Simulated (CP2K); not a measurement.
**AlSbH3F (SMILES [F][AlH][SbH2]): PBE/TZV2P-MOLOPT-PBE-GTH (core potential)**

Aim: the energy change on altering one bond length of AlSbH3F at PBE/TZV2P-MOLOPT-PBE-GTH (core potential), from 2 runs. 

The calculation is run with CP2K 2026.2.

1 further run of the same task is left out (set aside as unsound or not needed).

**1. The system as given**

The species is AlSbH3F (6 atoms), meant as a singlet with charge 0. SMILES: `[F][AlH][SbH2]`. The shape is that of a PBE0-D4/def2-TZVP optimisation. This is one conformer, not always the lowest.

Bond lengths: F1–Al2 1.653 Å, Al2–Sb3 2.636 Å, Al2–H4 1.582 Å, Sb3–H5 1.710 Å, Sb3–H6 1.709 Å. Angles: F1–Al2–Sb3 116.3°, F1–Al2–H4 116.4°, Sb3–Al2–H4 127.3°, Al2–Sb3–H5 88.3°, Al2–Sb3–H6 87.8°, H5–Sb3–H6 91.6°.

**2. A single-point energy at PBE/TZV2P-MOLOPT-PBE-GTH (core potential)**

The input, mol.inp:

```
&FORCE_EVAL
  METHOD Quickstep
  &DFT
    BASIS_SET_FILE_NAME BASIS_MOLOPT_UZH
    POTENTIAL_FILE_NAME POTENTIAL_UZH
    &QS
      METHOD GPW
      EPS_DEFAULT 1.0E-10
    &END
    &MGRID
      CUTOFF 400
      REL_CUTOFF 50
      NGRIDS 4
    &END
    &POISSON
      PERIODIC NONE
      POISSON_SOLVER MULTIPOLE
    &END
    &SCF
      SCF_GUESS ATOMIC
      EPS_SCF 1.0E-06
      MAX_SCF 100
      ADDED_MOS 5
      &DIAGONALIZATION
        ALGORITHM STANDARD
      &END
      &MIXING
        METHOD BROYDEN_MIXING
        ALPHA 0.3
        NBUFFER 8
      &END
    &END
    &XC
      &XC_FUNCTIONAL PBE
      &END
    &END
    &PRINT
      &MOMENTS
        PERIODIC F
        REFERENCE COM
        MAX_MOMENT 1
      &END
      &MO ON
        ENERGIES T
        OCCUPATION_NUMBERS T
        NDIGITS 6
        &EACH
          QS_SCF 0
        &END
        ADD_LAST NUMERIC
      &END
      &HIRSHFELD OFF
      &END
    &END
  &END
  &SUBSYS
    &CELL
      ABC 9.4 10.6 9.7
      PERIODIC NONE
    &END
    &COORD
      SCALED T
      F    0.37263298   0.34542453   0.63886598
      Al   0.45545213   0.40137736   0.50153608
      Sb   0.62736702   0.59411321   0.54324742
      H    0.42793085   0.32954717   0.36113402
      H    0.58079255   0.64961321   0.38400000
      H    0.48754787   0.67045283   0.61884536
    &END
    &KIND F
      BASIS_SET TZV2P-MOLOPT-PBE-GTH-q7
      POTENTIAL GTH-PBE-q7
    &END
    &KIND Al
      BASIS_SET TZV2P-MOLOPT-PBE-GTH-q3
      POTENTIAL GTH-PBE-q3
    &END
    &KIND Sb
      BASIS_SET TZV2P-MOLOPT-PBE-GTH-q5
      POTENTIAL GTH-PBE-q5
    &END
    &KIND H
      BASIS_SET TZV2P-MOLOPT-PBE-GTH-q1
      POTENTIAL GTH-PBE-q1
    &END
  &END
&END
&GLOBAL
  PROJECT_NAME mol
  RUN_TYPE ENERGY
  PRINT_LEVEL MEDIUM
&END
```

Run with:

```console
$ OMP_NUM_THREADS=1 cp2k.psmp -i mol.inp > mol.out 2>&1
```

Log:

```text
CP2K| version string:                                       CP2K version 2026.2
[...]
 GLOBAL| Method name                                                        CP2K
[...]
 GLOBAL| Run type                                                         ENERGY
[...]
 DFT| Spin restricted Kohn-Sham (RKS) calculation                            RKS
 DFT| Multiplicity                                                             1
[...]
 DFT| Charge                                                                   0
[...]
 FUNCTIONAL| PBE:
 QS| Method:                                                                 GPW
[...]
 QS| Density cutoff [a.u.]:                                                200.0
[...]
 QS| Relative density cutoff [a.u.]:                                        25.0
[...]
                             - Atoms:                                          6
[...]
                             - Spherical basis functions:                    129
[...]
 Number of electrons:                                                         18
[...]
     1 NoMix/Diag. 0.30E+00    1.0     1.40079399       -33.2511713708 -3.33E+01
[...]
    21 Broy./Diag. 0.30E+00    1.2     0.00000098       -33.6067275176 -9.45E-07
  *** SCF run converged in    21 steps ***
[...]
  Overlap energy of the core charge distribution:               0.00000067792079
  Self energy of the core charge distribution:                -86.16713574015908
  Core Hamiltonian energy:                                     23.19909976779768
  Hartree energy:                                              37.20553510229394
  Exchange-correlation energy:                                 -7.84422732541663
  Total energy:                                               -33.60672751756330
[...]
                     Mulliken Population Analysis
 #  Atom  Element  Kind  Atomic population                           Net charge
       1     F        1          7.487223                             -0.487223
       2     Al       2          2.209294                              0.790706
       3     Sb       3          5.066238                             -0.066238
       4     H        4          1.124977                             -0.124977
       5     H        4          1.059380                             -0.059380
       6     H        4          1.052887                             -0.052887
 # Total charge                             18.000000                  0.000000
[...]
  Dipole moment [Debye]
    X=  0.9251411E+00 Y=  0.5698434E+00 Z= -0.8860895E+00  Total=      1.4020564
 ENERGY| Total FORCE_EVAL ( QS ) energy [hartree]            -33.606727517563300
[...]
```

Wall time 24 s (1 thread of Arm Neoverse V2, shared host); peak memory 1.3 GiB.

**3. The distorted shape, same level**

The input, qs.inp:

```
&GLOBAL
 PROJECT qs
 RUN_TYPE ENERGY
 PRINT_LEVEL MEDIUM
&END GLOBAL

&FORCE_EVAL
 METHOD Quickstep
 &DFT
  BASIS_SET_FILE_NAME BASIS_MOLOPT_UZH
  POTENTIAL_FILE_NAME POTENTIAL_UZH
  &QS
   METHOD GPW
   EPS_DEFAULT 1.0E-10
  &END QS
  ! plane-wave cutoff in Ry
  &MGRID
   CUTOFF 400
   REL_CUTOFF 50
   NGRIDS 4
  &END MGRID
  &POISSON
   PERIODIC NONE
   POISSON_SOLVER MULTIPOLE
  &END POISSON
  ! SCF settings
  &SCF
   SCF_GUESS ATOMIC
   EPS_SCF 1.0E-06
   MAX_SCF 150
   ADDED_MOS 5
   &DIAGONALIZATION
    ALGORITHM STANDARD
   &END DIAGONALIZATION
   &MIXING
    METHOD BROYDEN_MIXING
    ALPHA 0.3
    NBUFFER 8
   &END MIXING
  &END SCF
  &XC
   &XC_FUNCTIONAL PBE
   &END XC_FUNCTIONAL
  &END XC
  &PRINT
   &MOMENTS
    PERIODIC F
    REFERENCE COM
    MAX_MOMENT 1
   &END MOMENTS
   &MO ON
    ENERGIES T
    OCCUPATION_NUMBERS T
    NDIGITS 6
    &EACH
     QS_SCF 0
    &END EACH
    ADD_LAST NUMERIC
   &END MO
   &HIRSHFELD OFF
   &END HIRSHFELD
  &END PRINT
 &END DFT
 ! atoms, cell and kinds
 &SUBSYS
  &CELL
   ABC 9.4 11.2 10.8
   PERIODIC NONE
  &END CELL
  &COORD
   F     -0.907634    -1.023262     2.351853
   Al    -0.129134    -0.430162     1.019753
   Sb     1.486866     1.612838     1.424353
   H     -0.594800    -1.800700    -1.431700
   H      1.049066     2.201138    -0.120347
   H      0.172566     2.422038     2.157653
  &END COORD
  &TOPOLOGY
   &CENTER_COORDINATES
   &END CENTER_COORDINATES
  &END TOPOLOGY
  &KIND F
   BASIS_SET TZV2P-MOLOPT-PBE-GTH-q7
   POTENTIAL GTH-PBE-q7
  &END KIND
  &KIND Al
   BASIS_SET TZV2P-MOLOPT-PBE-GTH-q3
   POTENTIAL GTH-PBE-q3
  &END KIND
  &KIND Sb
   BASIS_SET TZV2P-MOLOPT-PBE-GTH-q5
   POTENTIAL GTH-PBE-q5
  &END KIND
  &KIND H
   BASIS_SET TZV2P-MOLOPT-PBE-GTH-q1
   POTENTIAL GTH-PBE-q1
  &END KIND
 &END SUBSYS
&END FORCE_EVAL
```

Run with:

```console
$ OMP_NUM_THREADS=1 cp2k.psmp -i qs.inp > qs.out 2>&1
```

Log:

```text
CP2K| version string:                                       CP2K version 2026.2
[...]
 GLOBAL| Method name                                                        CP2K
[...]
 GLOBAL| Run type                                                         ENERGY
[...]
 DFT| Spin restricted Kohn-Sham (RKS) calculation                            RKS
 DFT| Multiplicity                                                             1
[...]
 DFT| Charge                                                                   0
[...]
 FUNCTIONAL| PBE:
 QS| Method:                                                                 GPW
[...]
 QS| Density cutoff [a.u.]:                                                200.0
[...]
 QS| Relative density cutoff [a.u.]:                                        25.0
[...]
                             - Atoms:                                          6
[...]
                             - Spherical basis functions:                    129
[...]
 Number of electrons:                                                         18
[...]
     1 NoMix/Diag. 0.30E+00    1.3     1.17718454       -33.1996130433 -3.32E+01
[...]
    23 Broy./Diag. 0.30E+00    1.7     0.00000030       -33.5118525265 -2.14E-07
  *** SCF run converged in    23 steps ***
[...]
  Overlap energy of the core charge distribution:               0.00000067660603
  Self energy of the core charge distribution:                -86.16713574015908
  Core Hamiltonian energy:                                     22.99199676965011
  Hartree energy:                                              37.38327221780654
  Exchange-correlation energy:                                 -7.71998645039865
  Total energy:                                               -33.51185252649505
[...]
                     Mulliken Population Analysis
 #  Atom  Element  Kind  Atomic population                           Net charge
       1     F        1          7.450600                             -0.450600
       2     Al       2          2.330652                              0.669348
       3     Sb       3          4.957741                              0.042259
       4     H        4          1.157932                             -0.157932
       5     H        4          1.051542                             -0.051542
       6     H        4          1.051534                             -0.051534
 # Total charge                             18.000000                 -0.000000
[...]
  Dipole moment [Debye]
    X=  0.1875684E+01 Y=  0.2377583E+01 Z=  0.1008404E+01  Total=      3.1918597
 ENERGY| Total FORCE_EVAL ( QS ) energy [hartree]            -33.511852526495048
[...]
```

It took 37 s on 1 thread of Arm Neoverse V2, shared host; peak memory 1.6 GiB.

**4. Results**

Level: PBE/TZV2P-MOLOPT-PBE-GTH (core potential).

| quantity | value |
| --- | --- |
| first shape: total energy | -33.60673 Eh |
| first shape: dipole moment | 1.40 D |
| first shape: HOMO energy | -6.17 eV |
| first shape: LUMO energy | -2.16 eV |
| first shape: HOMO–LUMO gap | 4.02 eV |
| distorted shape: total energy | -33.51185 Eh |
| distorted shape: dipole moment | 3.19 D |
| distorted shape: HOMO energy | -5.53 eV |
| distorted shape: LUMO energy | -3.41 eV |
| distorted shape: HOMO–LUMO gap | 2.13 eV |
| energy change with the Al2–H4 bond stretched from 1.582 to 2.847 Å | 2.582 eV |

With the Al2–H4 bond stretched from 1.582 to 2.847 Å the energy rises by 2.58 eV (60 kcal/mol). The first shape isn't relaxed at this level, so the change isn't measured from a minimum.
